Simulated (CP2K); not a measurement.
# PM6 run of C4H12O4Si (tetramethyl orthosilicate (TMOS))

Aim: the vertical electron affinity of C4H12O4Si (tetramethyl orthosilicate (TMOS)) at PM6, from 2 runs. 

Program for the calculation: CP2K 2026.2.

5 further runs of the same task are left out: 2 that didn't finish, 3 set aside as unsound or not needed.

### Step 1. The molecule

The species is C4H12O4Si (21 atoms), meant as a singlet with charge 0. As SMILES, `CO[Si](OC)(OC)OC`. Geometry: relaxed at GFN2-xTB. This is one conformer, not always the lowest.

Some bond lengths: C1–O2 1.405 Å, O2–Si3 1.625 Å, Si3–O4 1.624 Å, O4–C5 1.405 Å, Si3–O6 1.625 Å, O6–C7 1.405 Å, Si3–O8 1.625 Å, O8–C9 1.405 Å, C1–H10 1.092 Å, C1–H11 1.090 Å, C1–H12 1.090 Å, C5–H13 1.090 Å, C5–H14 1.090 Å, C5–H15 1.092 Å, C7–H16 1.090 Å, C7–H17 1.092 Å. Some angles: C1–O2–Si3 127.7°, O2–Si3–O4 117.1°, O2–Si3–O6 105.8°, O2–Si3–O8 105.7°, O4–Si3–O6 105.7°, O4–Si3–O8 105.9°, O6–Si3–O8 117.1°, Si3–O4–C5 127.6°, Si3–O6–C7 127.7°, Si3–O8–C9 127.7°.

### Step 2. Energy and gradient at PM6

molecule.xyz

```xyz
21

C      1.789730    -1.672370    -1.193570
O      0.490120    -1.347660    -0.768540
Si     0.001180     0.002700    -0.009130
O     -0.063280     1.364960    -0.891570
C     -0.987660     1.690100    -1.899080
O     -1.524670    -0.285200     0.468550
C     -2.019440    -1.428570     1.118510
O      1.101000     0.276640     1.154880
C      1.216950     1.410050     1.977660
H      2.093030    -1.031020    -2.023780
H      1.775780    -2.712570    -1.520630
H      2.500570    -1.550620    -0.376060
H     -0.817110     2.731140    -2.174900
H     -2.007900     1.565410    -1.535750
H     -0.843330     1.051110    -2.772680
H     -1.749540    -2.328850     0.566130
H     -1.614290    -1.500530     2.129980
H     -3.104770    -1.333880     1.164920
H      0.373620     1.470100     2.668930
H      1.244490     2.318360     1.375300
H      2.145510     1.310700     2.540820
```

run.inp

```
&GLOBAL
  PROJECT_NAME run
  RUN_TYPE ENERGY_FORCE
  PRINT_LEVEL MEDIUM
&END GLOBAL

&FORCE_EVAL
  METHOD Quickstep
  &DFT
    &QS
      METHOD PM6
      EPS_DEFAULT 1.0E-10
      &SE
        &COULOMB
          CUTOFF [angstrom] 50
          RC_RANGE [angstrom] 0
        &END COULOMB
        &EXCHANGE
          CUTOFF [angstrom] 50
          RC_RANGE [angstrom] 0
        &END EXCHANGE
      &END SE
    &END QS
    &POISSON
      PERIODIC NONE
      POISSON_SOLVER ANALYTIC
    &END POISSON
    &SCF
      SCF_GUESS ATOMIC
      EPS_SCF 1.0E-06
      MAX_SCF 80
      ADDED_MOS 4
      &DIAGONALIZATION
        ALGORITHM STANDARD
      &END DIAGONALIZATION
      &MIXING
        METHOD DIRECT_P_MIXING
        ALPHA 0.4
      &END MIXING
    &END SCF
    &PRINT
      &MOMENTS
        PERIODIC F
        REFERENCE COM
        MAX_MOMENT 1
      &END MOMENTS
      &MO ON
        ENERGIES T
        OCCUPATION_NUMBERS T
        NDIGITS 6
        &EACH
          QS_SCF 0
        &END EACH
        ADD_LAST NUMERIC
      &END MO
      &HIRSHFELD OFF
      &END HIRSHFELD
    &END PRINT
  &END DFT
  &SUBSYS
    # vacuum box
    &CELL
      ABC 15.6 15.4 15.4
      PERIODIC NONE
    &END CELL
    &TOPOLOGY
      COORD_FILE_NAME molecule.xyz
      COORD_FILE_FORMAT XYZ
      &CENTER_COORDINATES
      &END CENTER_COORDINATES
    &END TOPOLOGY
  &END SUBSYS
  # extra output
  &PRINT
    &FORCES ON
    &END FORCES
  &END PRINT
&END FORCE_EVAL
```

Started as:

```bash
OMP_NUM_THREADS=1 cp2k.psmp -i run.inp -o run.out
```

The log of the run (excerpt; [...] marks lines left out):

```text
CP2K| version string:                                       CP2K version 2026.2
[...]
 GLOBAL| Method name                                                        CP2K
[...]
 GLOBAL| Run type                                                   ENERGY_FORCE
[...]
                             - Atoms:                                         21
[...]
                             - Spherical basis functions:                     53
[...]
 Number of electrons:                                                         56
[...]
     1 P_Mix/Diag. 0.40E+00    0.0     0.78127528       -55.1865100875 -5.52E+01
[...]
    16 DIIS/Diag.  0.11E-06    0.0     0.00000023       -69.6612142590 -1.87E-11
  *** SCF run converged in    16 steps ***
  Core-core repulsion energy [eV]:                           6690.70915757021612
  Core Hamiltonian energy [eV]:                             -3125.69351704362271
  Two-electron integral energy [eV]:                       -10921.18736328174782
  Electronic energy [eV]:                                   -8586.28719868449662
  Total energy [eV]:                                        -1895.57804111428072
  Atomic reference energy [eV]:                              1884.49232161139344
  Heat of formation [kcal/mol]:                              -255.64278510187384
[...]
 SE_DIPOLE| Moment [Debye]          0.00302412       0.01107265      -0.06472549
 SE_DIPOLE| Derivative [a.u.]       0.00000000       0.00000000       0.00000000
 ENERGY| Total FORCE_EVAL ( QS ) energy [hartree]            -69.661214258956619
 FORCES| Atomic forces [hartree/bohr]
 FORCES|   Atom     x               y               z               |f|
 FORCES|      1  1.47981550E-02 -5.93271185E-03 -7.24918391E-03   1.75137982E-02
 FORCES|      2 -4.18541221E-03  1.22705579E-04 -6.96440807E-04   4.24473342E-03
 FORCES|      3  2.41092990E-04 -2.84299363E-04 -4.22116422E-05   3.75145013E-04
 FORCES|      4  4.00910376E-03  8.20500501E-05  1.42157036E-03   4.25446911E-03
 FORCES|      5 -9.42203832E-03  6.04012837E-03 -1.35768658E-02   1.75951482E-02
 FORCES|      6  2.00485912E-04  4.24035797E-03 -3.64198255E-04   4.26068899E-03
 FORCES|      7 -8.44939411E-03 -1.25914591E-02  9.03980468E-03   1.76537580E-02
 FORCES|      8 -1.43818127E-04 -4.05283600E-03 -5.40330653E-04   4.09122482E-03
 FORCES|      9  3.00003744E-03  1.23303670E-02  1.21245772E-02   1.75511694E-02
 FORCES|     10 -1.05357005E-03  3.27691944E-03 -4.30114638E-03   5.50890834E-03
 FORCES|     11 -3.90080525E-03 -4.79266280E-03 -5.11484621E-04   6.20060601E-03
 FORCES|     12  3.45457725E-03 -4.10027207E-05  5.93685038E-03   6.86891386E-03
 FORCES|     13  3.64522134E-03  4.85626098E-03  1.48277501E-03   6.25056246E-03
[...]
```

Wall time 0.48 s (1 thread of Arm Neoverse N1, shared host); peak memory 0.14 GiB.

### Step 3. The doublet anion, same level

molecule.xyz is that of step 2.

run.inp

```
&GLOBAL
   PROJECT run
   RUN_TYPE ENERGY_FORCE
   PRINT_LEVEL MEDIUM
&END GLOBAL

&FORCE_EVAL
   METHOD Quickstep
   &DFT
      CHARGE -1
      MULTIPLICITY 2
      LSD T
      &QS
         METHOD PM6
         EPS_DEFAULT 1.0E-10
         &SE
            &COULOMB
               CUTOFF [angstrom] 50
               RC_RANGE [angstrom] 0
            &END COULOMB
            &EXCHANGE
               CUTOFF [angstrom] 50
               RC_RANGE [angstrom] 0
            &END EXCHANGE
         &END SE
      &END QS
      ! no periodic images
      &POISSON
         PERIODIC NONE
         POISSON_SOLVER ANALYTIC
      &END POISSON
      ! SCF settings
      &SCF
         SCF_GUESS ATOMIC
         EPS_SCF 1.0E-06
         MAX_SCF 100
         &DIAGONALIZATION
            ALGORITHM STANDARD
         &END DIAGONALIZATION
         &MIXING
            METHOD DIRECT_P_MIXING
            ALPHA 0.4
         &END MIXING
      &END SCF
      &PRINT
         &MOMENTS
            PERIODIC F
            REFERENCE COM
            MAX_MOMENT 1
         &END MOMENTS
         &MO ON
            ENERGIES T
            OCCUPATION_NUMBERS T
            NDIGITS 6
            &EACH
               QS_SCF 0
            &END EACH
            ADD_LAST NUMERIC
         &END MO
         &HIRSHFELD OFF
         &END HIRSHFELD
      &END PRINT
   &END DFT
   ! structure
   &SUBSYS
      &CELL
         ABC 15.6 15.4 15.4
         PERIODIC NONE
      &END CELL
      &TOPOLOGY
         COORD_FILE_NAME molecule.xyz
         COORD_FILE_FORMAT XYZ
         &CENTER_COORDINATES
         &END CENTER_COORDINATES
      &END TOPOLOGY
   &END SUBSYS
   &PRINT
      &FORCES ON
      &END FORCES
   &END PRINT
&END FORCE_EVAL
```

Started as:

```bash
OMP_NUM_THREADS=1 cp2k.psmp -i run.inp -o run.out
```

The log of the run (excerpt; [...] marks lines left out):

```text
CP2K| version string:                                       CP2K version 2026.2
[...]
 GLOBAL| Method name                                                        CP2K
[...]
 GLOBAL| Run type                                                   ENERGY_FORCE
[...]
                             - Atoms:                                         21
[...]
                             - Spherical basis functions:                     53
[...]
 Number of electrons:                                                         29
[...]
     1 P_Mix/Diag. 0.40E+00    0.0     0.41275317       -55.4127492080 -5.54E+01
[...]
    19 DIIS/Diag.  0.25E-06    0.0     0.00000038       -69.6448693908 -1.06E-11
  *** SCF run converged in    19 steps ***
  Core-core repulsion energy [eV]:                           6690.70915757021612
  Core Hamiltonian energy [eV]:                             -3146.57951173470110
  Two-electron integral energy [eV]:                       -10878.52584093892256
  Electronic energy [eV]:                                   -8585.84243220416101
  Total energy [eV]:                                        -1895.13327463394558
  Atomic reference energy [eV]:                              1884.49232161139344
  Heat of formation [kcal/mol]:                              -245.38622559545911
[...]
 SE_DIPOLE| Moment [Debye]          0.00699488       0.01093290      -0.07519214
 SE_DIPOLE| Derivative [a.u.]       0.00000000       0.00000000       0.00000000
 ENERGY| Total FORCE_EVAL ( QS ) energy [hartree]            -69.644869390845230
[...]
```

It took 0.54 s on 1 thread of Arm Neoverse N1, shared host; peak memory 0.14 GiB.

### Step 4. What came out

At PM6:

| quantity | value |
| --- | --- |
| singlet C4H12O4Si: total energy | -69.66121 Eh |
| singlet C4H12O4Si: dipole moment | 0.07 D |
| singlet C4H12O4Si: HOMO energy | -10.47 eV |
| singlet C4H12O4Si: LUMO energy | 0.79 eV |
| singlet C4H12O4Si: HOMO–LUMO gap | 11.27 eV |
| singlet C4H12O4Si: heat of formation at this unrelaxed shape | -255.6 kcal/mol |
| singlet C4H12O4Si: largest force on an atom | 0.908 eV/Å |
| doublet anion: total energy | -69.64487 Eh |
| doublet anion: HOMO energy (highest over α and β) | 0.09 eV |
| doublet anion: heat of formation at this unrelaxed shape | -245.4 kcal/mol |
| doublet anion: largest force on an atom | 1.153 eV/Å |
| vertical electron affinity (to the doublet anion) | -0.445 eV |

What this shows: The anion lies 0.44 eV (42.9 kJ/mol) above the neutral: the electron isn't bound at this level. The largest force (singlet C4H12O4Si) is 0.91 eV/Å: the shape isn't a stationary point for this species at this level. The HOMO (doublet anion) lies at positive energy, 0.09 eV: the electron is unbound at this level or held by a compact basis; values depend on the basis.
